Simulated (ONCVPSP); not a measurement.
**Pseudopotential generation for astatine: ONCV, PBEsol**

Do these settings give a usable potential? It is generated, then checked for transferability, scattering, ghosts and hardness.

Program: ONCVPSP 4.0.1.1 (patched build). Reference atom: PBEsol, scalar-relativistic, spherical and spin-unpolarised. All values are calculated.

### 1 The design

Typed settings, in words:

| Property | Result |
| --- | --- |
| element | astatine (At, Z = 85) |
| type | optimised norm-conserving Vanderbilt (ONCV) |
| frozen core | [Xe] 4f14 |
| valence charge | 17 |
| reference configuration | 5d10 6s2 6p5 |
| partial waves | 6s: rc 1.80 bohr, ncon 3, nbas 7, qcut 3.8 1/bohr, 1 projector; 6p: rc 2.00 bohr, ncon 4, nbas 8, qcut 4.2 1/bohr, 2 projectors, debl 3.4 Ha; 5d: rc 1.05 bohr, ncon 3, nbas 7, qcut 10.8 1/bohr, 3 projectors, debl 0.6 Ha |
| local potential | polynomial inside 0.90 bohr (lpopt 5, dvloc0 6 Ha) |
| core correction | not asked for |

An earlier all-electron run gives the scale for the radii.

All-electron outer shells of the reference configuration (PBEsol, scalar-relativistic, ld1.x):

| shell | level (eV) | outermost node (bohr) | outermost maximum (bohr) |
| --- | --- | --- | --- |
| 5s | -186.52 | 0.43 | 0.74 |
| 5p | -116.78 | 0.46 | 0.81 |
| 5d | -39.60 | 0.49 | 0.97 |
| 6s | -19.43 | 0.93 | 1.70 |
| 6p | -6.69 | 1.07 | 2.16 |

### 2 The generation run

Input file At.dat:

```
# ATOM AND REFERENCE CONFIGURATION
# atsym  z   nc   nv     iexc    psfile
  At 85.00   12    3  -116133      upf
#
#   n    l    f
    1    0    2.00
    2    0    2.00
    2    1    6.00
    3    0    2.00
    3    1    6.00
    3    2   10.00
    4    0    2.00
    4    1    6.00
    4    2   10.00
    4    3   14.00
    5    0    2.00
    5    1    6.00
    5    2   10.00
    6    0    2.00
    6    1    5.00
#
# PSEUDOPOTENTIAL AND OPTIMIZATION
# lmax
    2
#
#   l,   rc,      ep,       ncon, nbas, qcut
    0    1.80    0.00    3    7    3.80
    1    2.00    0.00    4    8    4.20
    2    1.05    0.00    3    7   10.80
#
# LOCAL POTENTIAL
# lloc, lpopt,  rc(5),   dvloc0
    4    5    0.90    6.00
#
# VANDERBILT-KLEINMAN-BYLANDER PROJECTORs
# l, nproj, debl
    0    1    1.90
    1    2    3.40
    2    3    0.60
#
# MODEL CORE CHARGE
# icmod, fcfact, rcfact
    0    0.00    0.00
#
# LOG DERIVATIVE ANALYSIS
# epsh1, epsh2, depsh
   -3.00    5.00    0.02
#
# OUTPUT GRID
# rlmax, drl
    6.00    0.01
#
# TEST CONFIGURATIONS
# ncnf
    4
# nvcnf
#   n    l    f
    3
    5    2   10.00
    6    0    2.00
    6    1    4.00
#
    3
    5    2   10.00
    6    0    2.00
    6    1    3.00
#
    3
    5    2   10.00
    6    0    2.00
    6    1    2.00
#
    3
    5    2   10.00
    6    0    2.00
    6    1    4.50
#
```

Command:

```
$ oncvpsp.x < At.dat > At.out
```

Output in At.out (without the consistency checks and plot data):

```text
ONCVPSP  (Optimized Norm-Conservinng Vanderbilt PSeudopotential)
scalar-relativistic version 4.0.1.1, modified

#   n    l    f        energy (Ha)
    1    0    2.00    -3.5247221E+03
    2    0    2.00    -6.3900074E+02
    2    1    6.00    -5.4334148E+02
    3    0    2.00    -1.5590120E+02
    3    1    6.00    -1.2877427E+02
    3    2   10.00    -1.0241225E+02
    4    0    2.00    -3.6704663E+01
    4    1    6.00    -2.7823662E+01
    4    2   10.00    -1.7951530E+01
    4    3   14.00    -7.1486725E+00
    5    0    2.00    -6.8545961E+00
    5    1    6.00    -4.2915301E+00
    5    2   10.00    -1.4552240E+00
    6    0    2.00    -7.1423408E-01
    6    1    5.00    -2.4596091E-01

Reference configufation results
  iterations    25
  all-electron total energy (Ha)   -2.28619915D+04

Begin loop to  construct optimized pseudo wave functions
and semi-local pseudopoentials for all angular momenta

Calculating optimized projector #   1

 for l=   0

    Fraction of norm inside rc  0.444237
    Optimizing pswf for qcut=   3.81 a_B^-1,  ecut=   7.24 Ha
    Residual kinetic energy error=  2.45D-03 Ha

    Energy error per electron        Cutoff
         Ha          eV             Ha
         0.01000     0.27211        5.83
         0.00100     0.02721       12.01
         0.00010     0.00272       40.22
         0.00001     0.00027       75.60

   Wellstate for l =  1  n =  8
     eigenvalue =   3.1540
     asymptotic potential =   3.6540
     half-point radius =  3.5049

Calculating optimized projector #   1

 for l=   1

    Fraction of norm inside rc  0.272476
    Optimizing pswf for qcut=   4.21 a_B^-1,  ecut=   8.86 Ha
    Residual kinetic energy error=  1.86D-04 Ha

    Energy error per electron        Cutoff
         Ha          eV             Ha
         0.01000     0.27211        4.68
         0.00100     0.02721        7.32
         0.00010     0.00272        9.90
         0.00001     0.00027       24.33

Calculating optimized projector #   2

 for l=   1

    Fraction of norm inside rc  0.122060
    Optimizing pswf for qcut=   4.21 a_B^-1,  ecut=   8.86 Ha
    Residual kinetic energy error=  1.01D-02 Ha

    Energy error per electron        Cutoff
         Ha          eV             Ha
         0.01000     0.27211        9.08
         0.00100     0.02721       37.37
         0.00010     0.00272       66.52
         0.00001     0.00027       85.50

WARNING wellstate: negative energy specified for n= 6 l=  2
WARNING scattering state with energy  0.25000000
WARNING will be used for the first projector

   Wellstate for l =  2  n =  6
     eigenvalue =   0.2500
     asymptotic potential =   0.7500
     half-point radius =  5.7208

   Wellstate for l =  2  n =  7
     eigenvalue =   0.8500
     asymptotic potential =   1.3500
     half-point radius =  5.6955

Calculating optimized projector #   1

 for l=   2

    Fraction of norm inside rc  0.474172
    Optimizing pswf for qcut=  10.81 a_B^-1,  ecut=  58.47 Ha
    Residual kinetic energy error=  3.84D-05 Ha

    Energy error per electron        Cutoff
         Ha          eV             Ha
         0.01000     0.27211       23.27
         0.00100     0.02721       39.65
         0.00010     0.00272       53.45
         0.00001     0.00027      125.59

Calculating optimized projector #   2

 for l=   2

    Fraction of norm inside rc  0.030388
    Optimizing pswf for qcut=  10.81 a_B^-1,  ecut=  58.47 Ha
    Residual kinetic energy error=  6.25D-06 Ha

    Energy error per electron        Cutoff
         Ha          eV             Ha
         0.01000     0.27211       17.79
         0.00100     0.02721       23.98
         0.00010     0.00272       31.32
         0.00001     0.00027       53.59

Calculating optimized projector #   3

 for l=   2

    Fraction of norm inside rc  0.029464
    Optimizing pswf for qcut=  10.81 a_B^-1,  ecut=  58.47 Ha
    Residual kinetic energy error=  8.14D-06 Ha

    Energy error per electron        Cutoff
         Ha          eV             Ha
         0.01000     0.27211       18.26
         0.00100     0.02721       24.71
         0.00010     0.00272       38.88
         0.00001     0.00027       57.11

Construct Vanderbilt / Kleinmman-Bylander projectors

B matrix Hermiticity error, ll=   1
   1   2   -2.9122E-04

  Orthonormal projector coefficients  1.0707E+01  1.1357E+00

B matrix Hermiticity error, ll=   2
   1   2    2.1851E-04
   1   3   -3.0128E-04
   2   3    2.2014E-05

  Orthonormal projector coefficients -1.2757E+02  8.4387E+00  1.1602E+00

Pseudoatom total energy  -95.134612

Diagnostic tests using Vanderbilt-Kleinman-Bylander pseudopotentials
  1 or more projectors used as specified by nproj input data

   l    rcore       rmatch      e in        delta e   norm test  slope test

   0   1.8050380   1.8598429  -0.7142341   0.0000503   1.0000008   1.0003610

   1   2.0102497   2.0712853  -0.2459609   0.0000005   1.0000432   1.0000126
   1   2.0102497   2.0712853   3.1540391   0.0000170   1.0003922   1.0003922

   2   1.0535814   1.0855704  -1.4552240   0.0000660   1.0002397   1.0003874
   2   1.0535814   1.0855704   0.2500000   0.0002480   1.0005230   1.0005230
   2   1.0535814   1.0855704   0.8500000   0.0003072   1.0005658   1.0005658

 Testing for bound ghosts
   n   l    E NL Schr. Eq   E Basis Diag.   E Cutoff

       0                      -16.396846     38.45  WARNING - GHOST(-)
   1   0       -0.714184       -0.713093     38.45

       1                       -4.170735     74.37  WARNING - GHOST(-)
   2   1       -0.245960       -0.239817     74.37

       2                       -8.861049    309.68  WARNING - GHOST(-)
   3   2       -1.455158       -1.450774    309.68

 Testing for highly-localized positive-energy ghosts
       l    <radius>/rc     E Basis Diag.   E Cutoff

       2        0.962737      155.384223    309.68  WARNING - GHOST(+)

Test configuration 0

   n   l     f        eae           eps        diff
   1   0  2.0000-3524.72213535
   2   0  2.0000 -639.00074439
   2   1  6.0000 -543.34148394
   3   0  2.0000 -155.90119761
   3   1  6.0000 -128.77426620
   3   2 10.0000 -102.41224829
   4   0  2.0000  -36.70466288
   4   1  6.0000  -27.82366219
   4   2 10.0000  -17.95153008
   4   3 14.0000   -7.14867247
   5   0  2.0000   -6.85459609
   5   1  6.0000   -4.29153009
   5   2 10.0000   -1.45522405   -1.45515804    6.60D-05
   6   0  2.0000   -0.71423408   -0.71418378    5.03D-05
   6   1  5.0000   -0.24596091   -0.24596038    5.32D-07

    Total energies and differences
      AE_ref= -2.28619915D+04  AE_tst= -2.28619915D+04  dif=  0.00D+00
      PS_ref= -9.51346117D+01  PS_tst= -9.51346117D+01  dif=  7.11D-14
      PSP excitation error= -7.11D-14

Test configuration 1

   n   l     f        eae           eps        diff
   1   0  2.0000-3525.05645504
   2   0  2.0000 -639.33403153
   2   1  6.0000 -543.67485545
   3   0  2.0000 -156.23406634
   3   1  6.0000 -129.10714042
   3   2 10.0000 -102.74510559
   4   0  2.0000  -37.03721858
   4   1  6.0000  -28.15617840
   4   2 10.0000  -18.28399340
   4   3 14.0000   -7.48107845
   5   0  2.0000   -7.18604563
   5   1  6.0000   -4.62269898
   5   2 10.0000   -1.78494002   -1.78276549    2.17D-03
   6   0  2.0000   -1.02701380   -1.02665760    3.56D-04
   6   1  4.0000   -0.53331150   -0.53325474    5.68D-05

    Total energies and differences
      AE_ref= -2.28619915D+04  AE_tst= -2.28616049D+04  dif=  3.87D-01
      PS_ref= -9.51346117D+01  PS_tst= -9.47478495D+01  dif=  3.87D-01
      PSP excitation error= -1.68D-04

Test configuration 2

psatom: WARNING lschvkbb convergence error n,l,iter=   1   0  44
ea(ii),et,emin,emax -1.233057E+00 -1.247834E+00 -1.247834E+00 -1.247834E+00
run_config: WARNING for fully non-local PS atom, stg. 1
 WARNING no output for configuration 3

Test configuration 3

psatom: WARNING lschvkbb convergence error n,l,iter=   1   0  30
ea(ii),et,emin,emax -1.220678E+00 -1.242653E+00 -1.242653E+00 -1.242653E+00
run_config: WARNING for fully non-local PS atom, stg. 1
 WARNING no output for configuration 4

Test configuration 4

   n   l     f        eae           eps        diff
   1   0  2.0000-3524.88301580
   2   0  2.0000 -639.16121010
   2   1  6.0000 -543.50198428
   3   0  2.0000 -156.06149875
   3   1  6.0000 -128.93456980
   3   2 10.0000 -102.57254418
   4   0  2.0000  -36.86484424
   4   1  6.0000  -27.98382871
   4   2 10.0000  -18.11167612
   4   3 14.0000   -7.30879620
   5   0  2.0000   -7.01435288
   5   1  6.0000   -4.45118460
   5   2 10.0000   -1.61430305   -1.61334043    9.63D-04
   6   0  2.0000   -0.86591226   -0.86573224    1.80D-04
   6   1  4.5000   -0.38536220   -0.38534401    1.82D-05

    Total energies and differences
      AE_ref= -2.28619915D+04  AE_tst= -2.28618341D+04  dif=  1.57D-01
      PS_ref= -9.51346117D+01  PS_tst= -9.49771730D+01  dif=  1.57D-01
      PSP excitation error= -7.28D-05
```

Run time: 5.2 s. Hardware: 1 thread of Neoverse-V1, shared host.

The projector energies used in the d channel were -1.455, 0.250, 0.850 Ha; the program set a typed value aside.

Partial waves on a coarse radial grid (AE all-electron, PS pseudo):

```tsv
r (bohr)	6p AE	6p PS	5d AE	5d PS
0.100	-0.1265	0.0012	0.3851	0.0054
0.200	0.0358	0.0049	-0.1826	0.0395
0.300	0.2151	0.0116	-0.5624	0.1224
0.400	0.0961	0.0224	-0.3804	0.2638
0.500	-0.1179	0.0381	0.0458	0.4522
0.600	-0.2759	0.0599	0.4682	0.6580
0.700	-0.3342	0.0885	0.7844	0.8475
0.800	-0.3049	0.1243	0.9776	0.9886
0.900	-0.2157	0.1671	1.0653	1.0639
1.000	-0.0945	0.2164	1.0758	1.0752
1.100	0.0378	0.2709	1.0350	1.0348
1.200	0.1673	0.3291	0.9638	0.9636
1.300	0.2859	0.3893	0.8772	0.8770
1.400	0.3893	0.4493	0.7851	0.7849
1.500	0.4762	0.5069	0.6940	0.6939
1.600	0.5465	0.5598	0.6079	0.6077
1.700	0.6014	0.6059	0.5285	0.5284
1.800	0.6424	0.6433	0.4570	0.4570
1.900	0.6711	0.6711	0.3934	0.3934
2.000	0.6892	0.6891	0.3375	0.3374
2.100	0.6982	0.6982	0.2886	0.2886
2.200	0.6997	0.6997	0.2463	0.2462
2.300	0.6950	0.6950	0.2097	0.2097
2.400	0.6852	0.6852	0.1783	0.1783
2.500	0.6714	0.6714	0.1514	0.1514
2.600	0.6543	0.6543	0.1284	0.1284
```

### 3 The configuration tests of the same run

2 tests gave no usable energy difference (5d10 6s2 6p3; 5d10 6s2 6p2).

Excitation and ionisation energies from 5d10 6s2 6p5, with the error of the potential.

```tsv
valence configuration	charge	ΔE all-electron (eV)	error AE − PS (meV)
5d10 6s2 6p4	+1	10.520	-4.6
5d10 6s2 6p4.5	+0.5	4.282	-2.0
```

### 4 Does it scatter like the atom?

Taken from the files of the generation run. The phase is arctan(r·R′/R) of the radial function R, unwrapped, with energies in Ha. A pole is an energy at which the radial function vanishes at the test radius. The pseudo phase is shifted by a multiple of π to meet the all-electron one at the reference energy. Levels narrower than the energy grid can be missing from the poles. The last column is the largest difference on the grid between −0.5 and +0.5 Ha.

| channel | radius (bohr) | reference (Ha) | poles AE | poles PS | window around the reference with phases within 0.05 rad (Ha) | largest difference near zero (rad) |
| --- | --- | --- | --- | --- | --- | --- |
| s | 1.83 | -0.71 | 1.87 | 0.16, 2.47 | -1.6 to -0.1 | 2.805 |
| p | 2.03 | -0.25 | 2.25 | 2.25 | below 4.7 | 0.001 |
| d | 1.07 | -1.46 | 4.73 | 4.73 | the whole range | 0.000 |

Phases (rad) along the scan:

```tsv
E (Ha)	s AE	s PS	d AE	d PS
-2.98	1.123	1.099	-0.268	-0.268
-2.54	1.012	0.982	-0.529	-0.529
-2.10	0.813	0.772	-0.745	-0.745
-1.66	0.409	0.358	-0.914	-0.914
-1.22	-0.296	-0.322	-1.042	-1.042
-0.78	-0.882	-0.882	-1.141	-1.141
-0.34	-1.175	-1.186	-1.218	-1.218
0.10	-1.327	-1.457	-1.279	-1.279
0.54	-1.420	-4.454	-1.329	-1.329
0.98	-1.483	-4.564	-1.371	-1.371
1.42	-1.531	-4.623	-1.406	-1.406
1.86	-1.570	-4.665	-1.436	-1.436
2.30	-1.605	-4.700	-1.463	-1.463
2.74	-1.639	-4.731	-1.487	-1.486
3.18	-1.674	-4.761	-1.508	-1.508
3.62	-1.714	-4.791	-1.527	-1.527
4.06	-1.762	-4.824	-1.545	-1.545
4.50	-1.829	-4.864	-1.562	-1.562
4.94	-1.934	-4.916	-1.578	-1.578
```

### 5 Plane-wave cutoff and ghosts

From the same output: the cutoffs (Ha) at which the residual kinetic energy of the hardest occupied pseudo-wave falls to 1 and 0.1 mHa per electron are 40 Ha and 53 Ha.

The program's own ghost test: GHOST(-) flagged for s at -446.2 eV, p at -113.5 eV, d at -241.1 eV; GHOST(+) flagged for d at 4228.2 eV.

Cutoff (Ha) at which the first wave of each channel reaches a given error (Ha per electron):

```tsv
error	s	p	d
1.0e-02	5.8	4.7	23.3
3.2e-03	7.1	6.2	26.5
1.0e-03	12.0	7.3	39.6
3.2e-04	31.1	8.5	47.9
1.0e-04	40.2	9.9	53.5
3.2e-05	55.2	15.3	60.3
1.0e-05	75.6	24.3	125.6
```

### 6 What came out

| quantity | value |
| --- | --- |
| cutoffs for 1 and 0.1 mHa per electron, occupied waves | 40 Ha and 53 Ha |
| bound ghosts | s at -446.18 eV, p at -113.49 eV, d at -241.12 eV |
| GHOST(+) flags | d at 4228 eV |
| largest test error (AE − PS) | -4.6 meV, for 5d10 6s2 6p4 (2 tests unsolved) |
| largest phase difference near zero energy, channels read | 2.805 rad |
| projector energies reset by the program | d: -1.455, 0.250, 0.850 Ha |

It has a bound ghost (s, p, d), a state that the atom doesn't have, and that rules the file out. Close by lies the frozen 5p level (-116.8 eV). The worst unpolarised test, 5d10 6s2 6p4, is off by 4.6 meV on 10.5 eV; by total energies transferability rates as very good where solved. Atomic tests can pass in spite of a ghost, since they solve only for the levels asked. Of the tests 2 gave no usable energy difference, which is a warning in itself. By its cutoff, 40 Ha for the looser tolerance, it is hard. At the looser tolerance the 5d wave is the slowest; 6s needs 12 Ha. Of the channels read, s scatters worst near zero energy, by up to 2.81 rad (at the energies tabulated). A step near π is an extra or missing state, not a misfit of shape. The pseudo curves have a pole with no partner nearby in the atom's: s at 0.16 Ha. At positive energy that is a spurious or a displaced resonance. The program also flags highly localised states, GHOST(+) (d). These are tests on the free atom; a crystal test is still owed.
